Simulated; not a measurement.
# Al3Si3N: one candidate of a structure search, part 2 of 3

Aim: relax a trial structure of Al3Si3N and see where it ends.

DFT PBE, scalar-relativistic, plane waves, PAW. Earlier steps stand in the parts before.

## 4. Coarse relaxation

File input.yaml:

```yaml
crystal:
  lattice:
    - [3.46084252, 0.0, 0.0]
    - [0.0, 3.46084252, 0.0]
    - [0.0, 0.0, 8.00867075]
  atoms:
    - { symbol: Al, position: [0.5, 0.5, 0.27779999] }
    - { symbol: Al, position: [0.5, 0.5, 0.72220001] }
    - { symbol: Al, position: [0.0, 0.0, 0.0] }
    - { symbol: Si, position: [0.0, 0.0, 0.33539999] }
    - { symbol: Si, position: [0.0, 0.0, 0.66460001] }
    - { symbol: Si, position: [0.5, 0.5, 0.0] }
    - { symbol: "N", position: [0.0, 0.0, 0.5] }
basis:
  ecutwfc: 420
kpoints:
  mp_grid: { grid: [6, 6, 2] }
hamiltonian:
  xc: pbe
scf:
  occupations: { method: gaussian, width: 0.1 }
  lower_state_search: "off"
output:
  forces: true
  stress: true
  eigenvalues: true
relax:
  adjacent_minimum: "off"
  f_tol: 0.04
  max_steps: 70
  cell: { stress_tol: 0.4 }
```

The run is started by

```sh
dft run input.yaml --threads 1 --pin off --max-ram 2048MiB --backend cpu --events-out ev --progress --plain --runs-dir out
```

Output:

```text
Warning: RAYON_NUM_THREADS=1 ignored (pool sized by the plan → 1); use --threads N
Engine: dft, aarch64-unknown-linux-gnu
Pseudopotentials: kind: paw
Pseudopotential: Al, paw, valence charge 3, recommended cutoff 420 eV (normal), Al.paw
Pseudopotential: Si, paw, valence charge 4, recommended cutoff 420 eV (normal), Si.paw
Pseudopotential: N, paw, valence charge 5, recommended cutoff 420 eV (normal), N.paw
Functional definition: PBE
  parameter kappa = 0.804
  parameter beta = 0.06672455060314922
  exchange = pbe_x(kappa = kappa, mu = beta*pi^2/3)
  correlation = pbe_c(beta = beta)
Crystal: 7 atoms, lattice volume = 95.923 Å³
Basis set: ecut = 420 eV, 1863 PW (Γ), exchange–correlation on 48×48×108 points (8 copies of the dense FFT grid, shifted against one another)
Bands: 20, of which v1, the nominal top of the filled ones, is band 13 counted from 1 (12 counted from 0)
Symmetry: 16 space group operations
Space group: P4/mmm (ITA 123), of the structure as read, at distance tolerance 4.6e-5 Å
k-points: 20 of 72
Non-local potential: Al, projectors of the file, l = 0: 2, l = 1: 2, l = 2: 1
Non-local potential: Si, projectors of the file, l = 0: 2, l = 1: 2, l = 2: 2
Non-local potential: N, projectors of the file, l = 0: 2, l = 1: 2, l = 2: 1
PAW form: soft (Blöchl's): semilocal exchange-correlation on the pseudo side does not see the compensation charge
PAW one-centre angular grid: Al, 110 points (default); XC on 64 Gauss nodes
PAW one-centre angular grid: Si, 110 points (default); XC on 64 Gauss nodes
PAW one-centre angular grid: N, 110 points (default); XC on 64 Gauss nodes
Initial density: superposition of atomic densities (neutral atoms: chi_scale 0, normalization atom), corrected by the library's trained network
Initial wavefunctions: pseudopotential atomic-orbital guess
Functional: x = pbe(κ = 0.804, μ = 0.2195149727645171), c = pbe(β = 0.06672455060314922)
SCF iter   1: F=—  HF=-3892.591631 eV  |F-HF|=—  |Δ(HF+E_count)|=         —  Δρ=8.48e-3  dr2=3.96e-1  ethr=1.77e-3  ⟨swp⟩=7.1  Hψ=2573  notcnv=0  defer=1
preconditioner: auto → Kerker (q_TF=auto, 2.195 Å⁻¹)  [metal: Δε(μ)=0.072 eV  Ē_g=9.032 eV  σ=0.100 eV  W_gap=0.38  n_scr=16 (ndim 8)  ℏωp=19.3 eV  f_vac=0.000  D(μ)=2.61/eV (n_scr^D=16)]
SCF iter   2: F=—  HF=-3892.554924 eV  |F-HF|=—  |Δ(HF+E_count)|=   3.67e-2  Δρ=5.00e-3  dr2=1.22e-1  ethr=1.52e-3  ⟨swp⟩=1.0  Hψ=560  notcnv=0  defer=1
SCF iter   3: F=—  HF=-3892.537313 eV  |F-HF|=—  |Δ(HF+E_count)|=   1.76e-2  Δρ=2.48e-3  dr2=1.04e-2  ethr=4.70e-4  ⟨swp⟩=2.8  Hψ=650  notcnv=0  defer=2
SCF iter   4: F=—  HF=-3892.535583 eV  |F-HF|=—  |Δ(HF+E_count)|=   1.73e-3  Δρ=6.22e-4  dr2=5.91e-4  ethr=4.01e-5  ⟨swp⟩=2.4  Hψ=573  notcnv=0  defer=2
SCF iter   5: F=—  HF=-3892.535512 eV  |F-HF|=—  |Δ(HF+E_count)|=   7.16e-5  Δρ=1.76e-4  dr2=5.72e-5  ethr=2.27e-6  ⟨swp⟩=2.7  Hψ=590  notcnv=0  defer=2
SCF iter   6: F=—  HF=-3892.535793 eV  |F-HF|=—  |Δ(HF+E_count)|=   2.82e-4  Δρ=5.53e-5  dr2=4.48e-6  ethr=2.20e-7  ⟨swp⟩=2.1  Hψ=614  notcnv=0  defer=34
SCF iter   7: F=—  HF=-3892.535794 eV  |F-HF|=—  |Δ(HF+E_count)|=   7.33e-7  Δρ=1.01e-5  dr2=1.55e-7  ethr=1.72e-8  ⟨swp⟩=2.0  Hψ=555  notcnv=0  defer=34
SCF iter   8: F=-3892.535794 eV  HF=-3892.535794 eV  |F-HF|=1.28e-9  |Δ(HF+E_count)|=   8.77e-8  Δρ=2.61e-6  dr2=8.09e-9  ethr=3.85e-10  ⟨swp⟩=8.7  Hψ=1939  notcnv=0
SCF 1 converged in 8 iterations: F = -3892.535794 eV  dr2 = 8.09e-9
relax step   1: F+E_penalty+E_count = -3892.53579424 eV  Δ(F+E_penalty+E_count) = +0.000e0 eV  max|allowed force component| = 2.830e1 eV/Å  Δτ_max = 0.0000 Å  P = +66.809 GPa  Ω = 95.923 Å³  (8 SCF iters, dr2 threshold 1.00e-7 eV, accepted)
Crystal: 7 atoms, lattice volume = 105.087 Å³
Basis set: ecut = 420 eV, 2065 PW (Γ), exchange–correlation on 48×48×108 points (8 copies of the dense FFT grid, shifted against one another)
Initial density: handed on by an earlier stage of this run
Initial wavefunctions: those handed on with the density
SCF iter   1: F=—  HF=-3899.826181 eV  |F-HF|=—  |Δ(HF+E_count)|=         —  Δρ=6.00e-2  dr2=4.54e0  ethr=3.10e-3  ⟨swp⟩=7.5  Hψ=2121  notcnv=0
preconditioner: auto → Kerker (q_TF=auto, 2.162 Å⁻¹)  [metal: Δε(μ)=0.059 eV  Ē_g=8.267 eV  σ=0.100 eV  W_gap=0.32  n_scr=16 (ndim 8)  ℏωp=18.5 eV  f_vac=0.000  D(μ)=5.35/eV (n_scr^D=56)]
SCF iter   2: F=—  HF=-3899.140079 eV  |F-HF|=—  |Δ(HF+E_count)|=   6.86e-1  Δρ=2.72e-2  dr2=9.61e-1  ethr=3.10e-3  ⟨swp⟩=2.0  Hψ=905  notcnv=0  defer=18
SCF iter   3: F=—  HF=-3898.946118 eV  |F-HF|=—  |Δ(HF+E_count)|=   1.94e-1  Δρ=3.44e-3  dr2=1.53e-2  ethr=3.10e-3  ⟨swp⟩=2.0  Hψ=706  notcnv=0  defer=18
SCF iter   4: F=—  HF=-3898.943945 eV  |F-HF|=—  |Δ(HF+E_count)|=   2.17e-3  Δρ=5.65e-4  dr2=2.67e-4  ethr=5.90e-5  ⟨swp⟩=2.6  Hψ=802  notcnv=0  defer=31
SCF iter   5: F=—  HF=-3898.944002 eV  |F-HF|=—  |Δ(HF+E_count)|=   5.69e-5  Δρ=1.33e-4  dr2=2.49e-5  ethr=1.03e-6  ⟨swp⟩=2.1  Hψ=607  notcnv=0  defer=31
SCF iter   6: F=—  HF=-3898.944020 eV  |F-HF|=—  |Δ(HF+E_count)|=   1.85e-5  Δρ=2.84e-5  dr2=3.88e-6  ethr=9.57e-8  ⟨swp⟩=2.0  Hψ=571  notcnv=0  defer=31
SCF iter   7: F=-3898.944020 eV  HF=-3898.944021 eV  |F-HF|=3.81e-7  |Δ(HF+E_count)|=   3.32e-7  Δρ=1.01e-5  dr2=4.55e-7  ethr=2.69e-9  ⟨swp⟩=8.7  Hψ=2084  notcnv=0
SCF 2 converged in 7 iterations: F = -3898.944020 eV  dr2 = 4.55e-7
relax step   2: F+E_penalty+E_count = -3898.94402022 eV  Δ(F+E_penalty+E_count) = -6.408e0 eV  max|allowed force component| = 1.077e1 eV/Å  Δτ_max = 0.0722 Å  P = +30.570 GPa  Ω = 105.087 Å³  energy of the carried Pulay correction = -6.642e-3 eV  (7 SCF iters, dr2 threshold 7.00e-7 eV, accepted)
Crystal: 7 atoms, lattice volume = 114.050 Å³
Basis set: ecut = 420 eV, 2197 PW (Γ), exchange–correlation on 48×48×108 points (8 copies of the dense FFT grid, shifted against one another)
SCF iter   1: F=—  HF=-3901.295659 eV  |F-HF|=—  |Δ(HF+E_count)|=         —  Δρ=2.88e-2  dr2=1.14e0  ethr=3.10e-3  ⟨swp⟩=7.6  Hψ=2070  notcnv=0
preconditioner: auto → Kerker (q_TF=auto, 2.132 Å⁻¹)  [metal: Δε(μ)=0.029 eV  Ē_g=8.013 eV  σ=0.100 eV  W_gap=0.16  n_scr=16 (ndim 8)  ℏωp=17.7 eV  f_vac=0.000  D(μ)=4.49/eV (n_scr^D=38)]
SCF iter   2: F=—  HF=-3901.098154 eV  |F-HF|=—  |Δ(HF+E_count)|=   1.98e-1  Δρ=1.25e-2  dr2=2.33e-1  ethr=3.10e-3  ⟨swp⟩=1.9  Hψ=620  notcnv=0  defer=3
SCF iter   3: F=—  HF=-3901.043961 eV  |F-HF|=—  |Δ(HF+E_count)|=   5.42e-2  Δρ=1.92e-3  dr2=8.94e-3  ethr=8.97e-4  ⟨swp⟩=2.4  Hψ=685  notcnv=0  defer=9
SCF iter   4: F=—  HF=-3901.043783 eV  |F-HF|=—  |Δ(HF+E_count)|=   1.78e-4  Δρ=5.18e-4  dr2=9.46e-4  ethr=3.44e-5  ⟨swp⟩=1.9  Hψ=514  notcnv=0  defer=9
SCF iter   5: F=—  HF=-3901.043894 eV  |F-HF|=—  |Δ(HF+E_count)|=   1.11e-4  Δρ=1.42e-4  dr2=1.06e-4  ethr=3.64e-6  ⟨swp⟩=2.2  Hψ=607  notcnv=0  defer=9
SCF iter   6: F=—  HF=-3901.043283 eV  |F-HF|=—  |Δ(HF+E_count)|=   6.12e-4  Δρ=3.51e-5  dr2=1.67e-6  ethr=4.09e-7  ⟨swp⟩=2.3  Hψ=606  notcnv=0  defer=25
SCF iter   7: F=-3901.043283 eV  HF=-3901.043283 eV  |F-HF|=2.96e-8  |Δ(HF+E_count)|=   5.17e-7  Δρ=8.16e-6  dr2=8.62e-8  ethr=2.69e-9  ⟨swp⟩=8.3  Hψ=1979  notcnv=0
SCF 3 converged in 7 iterations: F = -3901.043283 eV  dr2 = 8.62e-8
relax step   3: F+E_penalty+E_count = -3901.04328335 eV  Δ(F+E_penalty+E_count) = -2.099e0 eV  max|allowed force component| = 4.043e0 eV/Å  Δτ_max = 0.0354 Å  P = +12.923 GPa  Ω = 114.050 Å³  energy of the carried Pulay correction = -1.258e-2 eV  (7 SCF iters, dr2 threshold 7.00e-7 eV, accepted)
[... from here on, the SCF cycles and remarks between the steps are left out ...]
relax step   4: F+E_penalty+E_count = -3901.72710207 eV  Δ(F+E_penalty+E_count) = -6.838e-1 eV  max|allowed force component| = 9.997e-1 eV/Å  Δτ_max = 0.0540 Å  P = +4.546 GPa  Ω = 120.868 Å³  energy of the carried Pulay correction = -1.677e-2 eV  (7 SCF iters, dr2 threshold 7.00e-7 eV, accepted)
relax step   5: F+E_penalty+E_count = -3901.91150083 eV  Δ(F+E_penalty+E_count) = -1.844e-1 eV  max|allowed force component| = 1.438e-1 eV/Å  Δτ_max = 0.0624 Å  P = +0.683 GPa  Ω = 125.281 Å³  energy of the carried Pulay correction = -1.935e-2 eV  (6 SCF iters, dr2 threshold 7.00e-7 eV, accepted)
relax step   6: F+E_penalty+E_count = -3901.91874160 eV  Δ(F+E_penalty+E_count) = -7.241e-3 eV  max|allowed force component| = 7.488e-2 eV/Å  Δτ_max = 0.0107 Å  P = -0.001 GPa  Ω = 126.036 Å³  energy of the carried Pulay correction = -1.978e-2 eV  (6 SCF iters, dr2 threshold 7.00e-7 eV, accepted)
relax step   7: F+E_penalty+E_count = -3901.92026058 eV  Δ(F+E_penalty+E_count) = -1.519e-3 eV  max|allowed force component| = 8.287e-3 eV/Å  Δτ_max = 0.0078 Å  P = +0.027 GPa  Ω = 125.829 Å³  energy of the carried Pulay correction = -1.967e-2 eV  (6 SCF iters, dr2 threshold 7.00e-7 eV, accepted)
relax step   8: F+E_penalty+E_count = -3902.04780846 eV  Δ(F+E_penalty+E_count) = -1.275e-1 eV  max|allowed force component| = 7.722e-2 eV/Å  Δτ_max = 0.0000 Å  P = +0.953 GPa  Ω = 125.829 Å³  stress off target by 1.89e0 GPa  SCF on the basis re-selected at this cell (its energy is not comparable with the rows above)  (6 SCF iters)
relax step   9: F+E_penalty+E_count = -3902.05866990 eV  Δ(F+E_penalty+E_count) = -1.086e-2 eV  max|allowed force component| = 7.228e-2 eV/Å  Δτ_max = 0.0272 Å  P = -0.226 GPa  Ω = 128.387 Å³  energy of the carried Pulay correction = -1.477e-3 eV  (6 SCF iters, dr2 threshold 7.00e-7 eV, accepted)
relax step  10: F+E_penalty+E_count = -3902.06008094 eV  Δ(F+E_penalty+E_count) = -1.411e-3 eV  max|allowed force component| = 3.633e-3 eV/Å  Δτ_max = 0.0058 Å  P = -0.010 GPa  Ω = 127.745 Å³  energy of the carried Pulay correction = -1.061e-3 eV  (6 SCF iters, dr2 threshold 3.26e-7 eV, accepted)
iter 1 solved again at ethr=1.21e-6 eV; its pass at ethr=3.10e-3 eV (dr2=3.14e-4 eV) is discarded
SCF iter   1: F=—  HF=-3902.061057 eV  |F-HF|=—  |Δ(HF+E_count)|=         —  Δρ=3.93e-5  dr2=2.32e-7  ethr=1.21e-6  ⟨swp⟩=2.5  Hψ=3404  notcnv=0
eigensolver tolerance schedule: the retry pair's looser diagonalisation over-reported the residual by 1349.76 of it (diagonalisation noise at 1.11 of the residual, at the tolerance the schedule requests for it); recorded, not acted on — ethr = c·dr2/N_el stays at c = 1.0e-1
preconditioner: auto → Kerker (q_TF=auto, 2.092 Å⁻¹)  [metal: Δε(μ)=0.064 eV  Ē_g=7.695 eV  σ=0.100 eV  W_gap=0.34  n_scr=18 (ndim 8)  ℏωp=16.8 eV  f_vac=0.000  D(μ)=3.88/eV (n_scr^D=26)]
SCF iter   2: F=—  HF=-3902.061190 eV  |F-HF|=—  |Δ(HF+E_count)|=   1.33e-4  Δρ=2.04e-5  dr2=6.12e-8  ethr=8.93e-10  ⟨swp⟩=3.0  Hψ=786  notcnv=0
SCF iter   3: F=—  HF=-3902.061190 eV  |F-HF|=—  |Δ(HF+E_count)|=   3.54e-7  Δρ=2.93e-6  dr2=9.39e-9  ethr=2.35e-10  ⟨swp⟩=2.0  Hψ=649  notcnv=0
iter 4 did not close the SCF: its close was put off for the readings that it lacked (scf_convergence_deferred on its scf_iter line)
SCF iter   4: F=-3902.061190 eV  HF=-3902.061190 eV  |F-HF|=3.07e-10  |Δ(HF+E_count)|=   2.95e-9  Δρ=1.18e-6  dr2=2.10e-9  ethr=3.61e-11  ⟨swp⟩=1.4  Hψ=438  notcnv=0
iter 5 did not close the SCF: its close was put off for the readings that it lacked (scf_convergence_deferred on its scf_iter line)
SCF iter   5: F=-3902.061190 eV  HF=-3902.061190 eV  |F-HF|=1.14e-10  |Δ(HF+E_count)|=   1.32e-9  Δρ=2.65e-7  dr2=2.98e-10  ethr=8.08e-12  ⟨swp⟩=2.4  Hψ=598  notcnv=0
SCF iter   6: F=-3902.061190 eV  HF=-3902.061190 eV  |F-HF|=1.05e-11  |Δ(HF+E_count)|=  2.97e-10  Δρ=1.16e-7  dr2=2.40e-11  ethr=1.15e-12  ⟨swp⟩=2.3  Hψ=1352  notcnv=0
SCF 11 converged in 6 iterations: F = -3902.061190 eV  dr2 = 2.40e-11
relax step  11: F+E_penalty+E_count = -3902.06119018 eV  Δ(F+E_penalty+E_count) = -1.109e-3 eV  max|allowed force component| = 3.645e-3 eV/Å  Δτ_max = 0.0000 Å  P = -0.008 GPa  Ω = 127.745 Å³  stress off target by 2.26e-2 GPa  SCF on the basis re-selected at this cell (its energy is not comparable with the rows above)  (6 SCF iters)
basis re-selected at this cell: Δ(F+E_penalty+E_count) = -1.109e-3 eV, ΔP = +0.002 GPa vs the last step (what re-selecting the basis moved, of the pressure what is left beyond the Pulay correction that the steps carried, after the strain that the cell walked since its last selection, with what the two solves' SCF thresholds leave and, on support functions, any second-order correction that the steps lacked; it is no measure of the basis error at this ecutwfc). This SCF's stress stands 2.26e-2 GPa from its target on what of the cell is left free (relax.cell.stress_tol is 4.00e-1 GPa) and its largest allowed force component is 3.64e-3 eV/Å (relax.f_tol is 4.00e-2 eV/Å): within both
SCF converged after 6 iterations
Free energy (F): -3902.061190 eV
Harris-Foulkes:  -3902.061190 eV  (|F-HF|=1.05e-11)
Internal energy: -3902.041808 eV  (E = F + TS)
E sigma→0 (E₀):  -3902.051499 eV
Entropy (-TS):   -0.019382 eV (-2.769 meV/atom)
Fermi energy:    6.036232 eV
--- Per-component energies (eV) ---
  E_band       = 19.717355
  E_kinetic    = 315.312778
  E_local      = -428.961168  (includes V_loc(G=0)·N_el)
  E_nonlocal   = 155.672643
  E_hartree    = 156.939314
  E_xc         = -341.549652
  E_vxc        = -298.959132  (∫ρ·V_xc dr)
  E_paw        = -3067.259877  (= ΣΔE_a)
  E_vpaw       = -37.226492  (= ΣTr[D̂ρ^β])
  E_aug_tail   = 0.000110  (compensation charges beyond the density's cutoff)
  E_ewald      = -692.195957
  E_smearing   = -0.019382  (= −TS)
  E_closure    = 0.000000  (closes the sum)
  Σ components = -3902.061190   (vs F -3902.061190, Δ=0.00e0)
--- Forces (eV/Å), atoms counted from 1 ---
  atom   1  Al    -0.00000000     0.00000000    -0.00233254
  atom   2  Al     0.00000000     0.00000000     0.00233254
  atom   3  Al     0.00000000     0.00000000    -0.00000000
  atom   4  Si    -0.00000000     0.00000000     0.00364472
  atom   5  Si     0.00000000     0.00000000    -0.00364472
  atom   6  Si     0.00000000    -0.00000000     0.00000000
  atom   7  N      0.00000000     0.00000000     0.00000000
  max |Σ_I F_I| component: 2.81e-28 eV/Å
--- Stress (GPa, compression-positive) ---
       -0.000672       0.000000      -0.000000
        0.000000      -0.000672      -0.000000
       -0.000000      -0.000000      -0.022568
  P = ⅓ Tr σ = -0.0080 GPa (-0.080 kbar)
--- Band table (eV; the first three rows and the last of 20) ---
  k-point 0: bands = ["-9.4278", "-4.8517", "-4.2972", "-1.7822", "-0.5426", "3.1930", "3.4204", "3.4204", "5.2755", "5.2755", "6.1965", "6.2929", "6.2929", "6.3317", "7.6421", "8.0257", "8.0257", "8.4399", "9.5566", "9.7681"]
  k-point 1: bands = ["-9.4270", "-5.0822", "-3.5777", "-2.8515", "0.6662", "2.1636", "3.4331", "3.4331", "5.1103", "5.1103", "6.2677", "6.8737", "6.8737", "7.0858", "7.4268", "7.4268", "7.4447", "8.4856", "9.4979", "10.3082"]
  k-point 2: bands = ["-9.3736", "-4.5647", "-4.0636", "-1.5513", "-0.4326", "2.4053", "3.2889", "3.3146", "3.5036", "4.2588", "5.5186", "6.1536", "6.5489", "6.8251", "7.3750", "8.2164", "8.3410", "9.9453", "10.1390", "10.4463"]
  k-point 19: bands = ["-9.0249", "-2.3144", "-1.2244", "1.2417", "1.2417", "1.2972", "1.2972", "1.3532", "1.8696", "2.1309", "3.2313", "3.2313", "4.2116", "4.3687", "4.5768", "4.5768", "5.7016", "8.4206", "9.3980", "9.3980"]
--- Relaxed structure (9 steps of the walk, 9 accepted, 2 SCFs on fresh bases) ---
  F+E_penalty+E_count = -3902.06119018 eV   max|allowed force component| = 3.645e-3 eV/Å   (the final SCF, on the basis selected at the relaxed cell)
  cell:  # Å, volume = 127.7452 Å³
    - [3.602398145401415, -1.838282862868603e-33, 0.0]
    - [-1.838282862868603e-33, 3.602398145401415, 0.0]
    - [0.0, 0.0, 9.843762064824087]
  atoms:
    - { symbol: Al, position: [0.49999999999999994, 0.49999999999999994, 0.2531243236240739] }
    - { symbol: Al, position: [0.49999999999999994, 0.49999999999999994, 0.746875676375926] }
    - { symbol: Al, position: [-4.0545167578240595e-35, -1.9020710496254566e-36, 6.188733365652675e-20] }
    - { symbol: Si, position: [-4.351472748224769e-36, 1.4129670654360534e-36, 0.33197493229379105] }
    - { symbol: Si, position: [-4.568852296753393e-36, 4.945384729026186e-36, 0.6680250677062088] }
    - { symbol: Si, position: [0.49999999999999994, 0.49999999999999994, 6.188733365652675e-20] }
    - { symbol: N, position: [-9.025133041590177e-36, -2.1194505981540796e-36, 0.5000000000000001] }
```

Run time: 37 s. Hardware: 1 thread of Arm Neoverse V1, shared host; peak memory 0.38 GiB.

Step by step:

| step | energy from step 1 (eV/cell) | largest force component (eV/Å) | pressure (GPa) | volume (Å³) |
| --- | --- | --- | --- | --- |
| 1 | 0.0000 | 28.3025 | 66.81 | 95.92 |
| 2 | -6.4082 | 10.7684 | 30.57 | 105.09 |
| 3 | -8.5075 | 4.0427 | 12.92 | 114.05 |
| 4 | -9.1913 | 0.9997 | 4.55 | 120.87 |
| 5 | -9.3757 | 0.1438 | 0.68 | 125.28 |
| 6 | -9.3829 | 0.0749 | 0.00 | 126.04 |
| 7 | -9.3845 | 0.0083 | 0.03 | 125.83 |
| 8 | -9.5120 | 0.0772 | 0.95 | 125.83 |
| 9 | -9.5229 | 0.0723 | -0.23 | 128.39 |
| 10 | -9.5243 | 0.0036 | -0.01 | 127.75 |
| 11 | -9.5254 | 0.0036 | -0.01 | 127.75 |

Step 1 is the start. Steps 8, 11 each repeat the geometry before them on a plane-wave basis chosen anew, so the energy can jump there without any move.

|  | before | after | change |
| --- | --- | --- | --- |
| a (Å) | 3.461 | 3.602 | +4.1 % |
| b (Å) | 3.461 | 3.602 | +4.1 % |
| c (Å) | 8.009 | 9.844 | +22.9 % |
| volume (Å³/atom) | 13.70 | 18.25 | +33.2 % |
| shortest distance (Å) | 1.318 | 1.654 | +25.5 % |
| space group (0.01 Å) | P4/mmm | P4/mmm | same |

Forces and stress were held to the start's 16 operations: a distortion of lower symmetry was not tested.

## 5. Spin check on a coarse mesh

File input.yaml:

```yaml
crystal:
  lattice:
    - [3.6023981454, 0.0, 0.0]
    - [0.0, 3.6023981454, 0.0]
    - [0.0, 0.0, 9.8437620648]
  atoms:
    - { symbol: Al, position: [0.5, 0.5, 0.2531243236] }
    - { symbol: Al, position: [0.5, 0.5, 0.7468756764] }
    - { symbol: Al, position: [0.0, 0.0, 0.0] }
    - { symbol: Si, position: [0.0, 0.0, 0.3319749323] }
    - { symbol: Si, position: [0.0, 0.0, 0.6680250677] }
    - { symbol: Si, position: [0.5, 0.5, 0.0] }
    - { symbol: "N", position: [0.0, 0.0, 0.5], spin: 1.0 }
basis:
  ecutwfc: 420
kpoints:
  mp_grid: { grid: [6, 6, 2] }
hamiltonian:
  xc: pbe
scf:
  occupations: { method: gaussian, width: 0.1 }
  lower_state_search: "off"
output:
  forces: true
  stress: true
  eigenvalues: true
  populations: true
magnetization:
  spin_polarized: true
```

The run is started by

```sh
dft run input.yaml --threads 1 --pin off --max-ram 2048MiB --backend cpu --events-out ev --progress --plain --runs-dir out
```

Output, cut to the lines that bear on the results:

```text
[...]
SCF converged after 17 iterations
Magnetization: -0.0000 μB (13.0000 up, 13.0000 down)
Absolute magnetization: 0.0000 μB (∫|ρ↑−ρ↓|, with the PAW one-centre terms)
Spin contamination: 0.0000 ħ² per cell (⟨S²⟩ above its minimum at these occupations)
[...]
Free energy (F): -3902.061190 eV
[...]
E sigma→0 (E₀):  -3902.051499 eV
Entropy (-TS):   -0.019382 eV (-2.769 meV/atom)
Fermi energy:    6.036232 eV
[...]
--- Löwdin populations: 7 sites ---
  site symbol       q [e]    m [muB]
     0     Al      2.8170    -0.0000
     1     Al      2.8170    -0.0000
     2     Al      2.7196     0.0000
     3     Si      3.6188    -0.0000
     4     Si      3.6188    -0.0000
     5     Si      4.3213    -0.0000
     6      N      5.7579    -0.0000
  spilling = 0.012682 (of n_electrons = 26.000000)
```

Wall time 16 s (1 thread of Arm Neoverse V1, shared host); peak memory 0.39 GiB.

By site:

```
atom  Löwdin electrons
 Al1              2.82
 Al2              2.82
 Al3              2.72
 Si4              3.62
 Si5              3.62
 Si6              4.32
  N7              5.76
```

The Löwdin counts miss 0.33 of the 26 electrons, which the atomic orbitals do not span, so they are no charges.

The same cell is solved with trial moments on N. The largest site moment that stays is 0.00 μB and the cell's total 0.00 μB. The workflow keeps spin only above 0.25 μB on a site, so the next run goes without spin.

(Continued in part 3 of 3.)
